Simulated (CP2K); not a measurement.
# SnNH2F (SMILES [NH2][Sn][F]): a chain of runs, part 2 of 2

CP2K 2026.2.

**3. Vibrational wavenumbers at GFN1-xTB (run 2)**

Input file cp2k_ase.py:

```python
import numpy as np
from ase import Atoms
from ase.calculators.cp2k import CP2K
from ase.vibrations import Vibrations
from ase.thermochemistry import IdealGasThermo

atoms = Atoms(['N', 'Sn', 'F', 'H', 'H'],
              positions=[(6.437626, 8.308498, 6.764702),
                         (7.096734, 7.737541, 8.630321),
                         (7.751050, 5.985882, 8.009694),
                         (6.000564, 9.183352, 6.543806),
                         (6.507558, 7.754464, 5.931195)])
atoms.set_cell([13.8, 15.2, 14.7])
atoms.center()
inp = """
&FORCE_EVAL
  METHOD Quickstep
  &DFT
    &QS
      METHOD XTB
      EPS_DEFAULT 1.0E-10
      &XTB
        GFN_TYPE 1
        CHECK_ATOMIC_CHARGES F
      &END XTB
    &END QS
    &POISSON
      PERIODIC NONE
      POISSON_SOLVER ANALYTIC
    &END POISSON
    &SCF
      SCF_GUESS ATOMIC
      EPS_SCF 1.0E-08
      MAX_SCF 80
      ADDED_MOS 4
      &DIAGONALIZATION
        ALGORITHM STANDARD
      &END DIAGONALIZATION
      &MIXING
        METHOD DIRECT_P_MIXING
        ALPHA 0.4
      &END MIXING
    &END SCF
    &PRINT
      &MOMENTS
        PERIODIC F
        REFERENCE COM
        MAX_MOMENT 1
      &END MOMENTS
      &MULLIKEN OFF
      &END MULLIKEN
      &HIRSHFELD OFF
      &END HIRSHFELD
    &END PRINT
  &END DFT
  &SUBSYS
  &END SUBSYS
&END FORCE_EVAL
"""
cp2k = CP2K(command="cp2k.psmp -s", label="run", inp=inp, basis_set=None, basis_set_file=None, potential_file=None, pseudo_potential=None, xc=None, cutoff=None, max_scf=None, charge=None, uks=False,
            force_eval_method=None, print_level="LOW", poisson_solver=None, stress_tensor=False)
atoms.calc = cp2k
energy = atoms.get_potential_energy()
print(f"energy {energy:.6f} eV")
vib = Vibrations(atoms, delta=0.01)
vib.run()
vib.summary()
modes = vib.get_energies()[-9:]
thermo = IdealGasThermo(vib_energies=modes, potentialenergy=energy, atoms=atoms, geometry="nonlinear", symmetrynumber=1, spin=0, ignore_imag_modes=True)
thermo.get_gibbs_energy(temperature=298.15, pressure=101325.0)
```

Started as:

```
OMP_NUM_THREADS=1 python cp2k_ase.py
```

The log of the run:

```text
energy -325.580143 eV
---------------------
  #    meV     cm^-1
---------------------
  0    0.4i      3.4i
  1    0.0i      0.1i
  2    0.0i      0.1i
  3    0.0       0.1
  4    0.3       2.5
  5    0.4       3.2
  6   16.3     131.3
  7   40.3     324.8
  8   56.0     452.0
  9   59.5     479.7
 10   63.8     514.8
 11   68.1     549.6
 12  186.4    1503.8
 13  436.9    3523.5
 14  444.7    3586.6
---------------------
Zero-point energy: 0.686 eV
Enthalpy components at T = 298.15 K:
===============================
Enthalpy components at T = 298.15 K:
===============================
E_pot               -325.580 eV
E_ZPE                  0.686 eV
Cv_trans (0->T)        0.039 eV
Cv_rot (0->T)          0.039 eV
Cv_vib (0->T)          0.054 eV
-------------------------------
U                   -324.763 eV
===============================
(C_v -> C_p)           0.026 eV
-------------------------------
H                   -324.738 eV
===============================

Entropy components at T = 298.15 K and P = 101325.0 Pa:
=================================================
{"":15s}{"S":13s}     {"T*S:13s}
S_trans (1 bar)    0.0017791 eV/K        0.530 eV
S_rot              0.0010737 eV/K        0.320 eV
S_elec             0.0000000 eV/K        0.000 eV
S_vib              0.0002989 eV/K        0.089 eV
S (1 bar -> P)    -0.0000011 eV/K       -0.000 eV
-------------------------------------------------
S                  0.0031505 eV/K        0.939 eV
=================================================

Free energy components at T = 298.15 K and P = 101325.0 Pa:
=======================
    H       -324.738 eV
 -T*S         -0.939 eV
-----------------------
    G       -325.677 eV
=======================
```

run.out, cut to the lines that bear on the results:

```text
CP2K| version string:                                       CP2K version 2026.2
[...]
 GLOBAL| Method name                                                        CP2K
[...]
 GLOBAL| Run type                                                   ENERGY_FORCE
[...]
 *** WARNING in qs_kind_types.F:2330 :: Information provided in the input ***
 *** file regarding BASIS for KIND <N> will be ignored!                   ***
 *** WARNING in qs_kind_types.F:2330 :: Information provided in the input ***
 *** file regarding BASIS for KIND <Sn> will be ignored!                  ***
 *** WARNING in qs_kind_types.F:2330 :: Information provided in the input ***
 *** file regarding BASIS for KIND <F> will be ignored!                   ***
 *** WARNING in qs_kind_types.F:2330 :: Information provided in the input ***
 *** file regarding BASIS for KIND <H> will be ignored!                   ***
[...]
                             - Atoms:                                          5
[...]
                             - Spherical basis functions:                     21
[...]
 Number of electrons:                                                         18
[...]
     1 P_Mix/Diag. 0.40E+00    0.0     1.03531165       -11.8437146090 -1.18E+01
[...]
  *** SCF run converged in    14 steps ***
[...]
 ENERGY| Total FORCE_EVAL ( QS ) energy [hartree]            -11.964850606494057
[...]
  *** SCF run converged in    11 steps ***
[...]
 TB_DIPOLE| Moment [Debye]         -0.97386166       3.09611912       1.79587780
 TB_DIPOLE| Derivative [a.u.]       0.00000000       0.00000000       0.00000000
 ENERGY| Total FORCE_EVAL ( QS ) energy [hartree]            -11.964844749446531
[...]
     1 P_Mix/Diag. 0.40E+00    0.0     0.02032
```

Run time: 2.6 s. Hardware: 1 thread of Arm Neoverse N1, shared host; peak memory 0.15 GiB.

**4. Results**

What follows sums up all 2 parts.

| quantity | value |
| --- | --- |
| run 1, GFN1-xTB: total energy at the end | -11.96485 Eh |
| run 1, GFN1-xTB: dipole moment (from atomic charges alone) | 3.72 D |
| run 1, GFN1-xTB: dispersion energy | -2.75 kJ/mol |
| run 2, GFN1-xTB: lowest harmonic wavenumber | 131 cm⁻¹ |
| run 2, GFN1-xTB: highest harmonic wavenumber | 3587 cm⁻¹ |
| run 2, GFN1-xTB: zero-point energy | 66.2 kJ/mol |
| run 2, GFN1-xTB: ideal-gas entropy at 298.15 K (symmetry number 1 as used) | 72.7 cal/(mol K) |

The dipole (run 1, GFN1-xTB) comes from point charges on the atoms alone, without atomic dipoles, so it is partial. The optimisation (run 1, GFN1-xTB) took 18 steps and changed the energy by -0.158 eV. All 9 modes (run 2, GFN1-xTB) are real, so the shape is a minimum at this level.
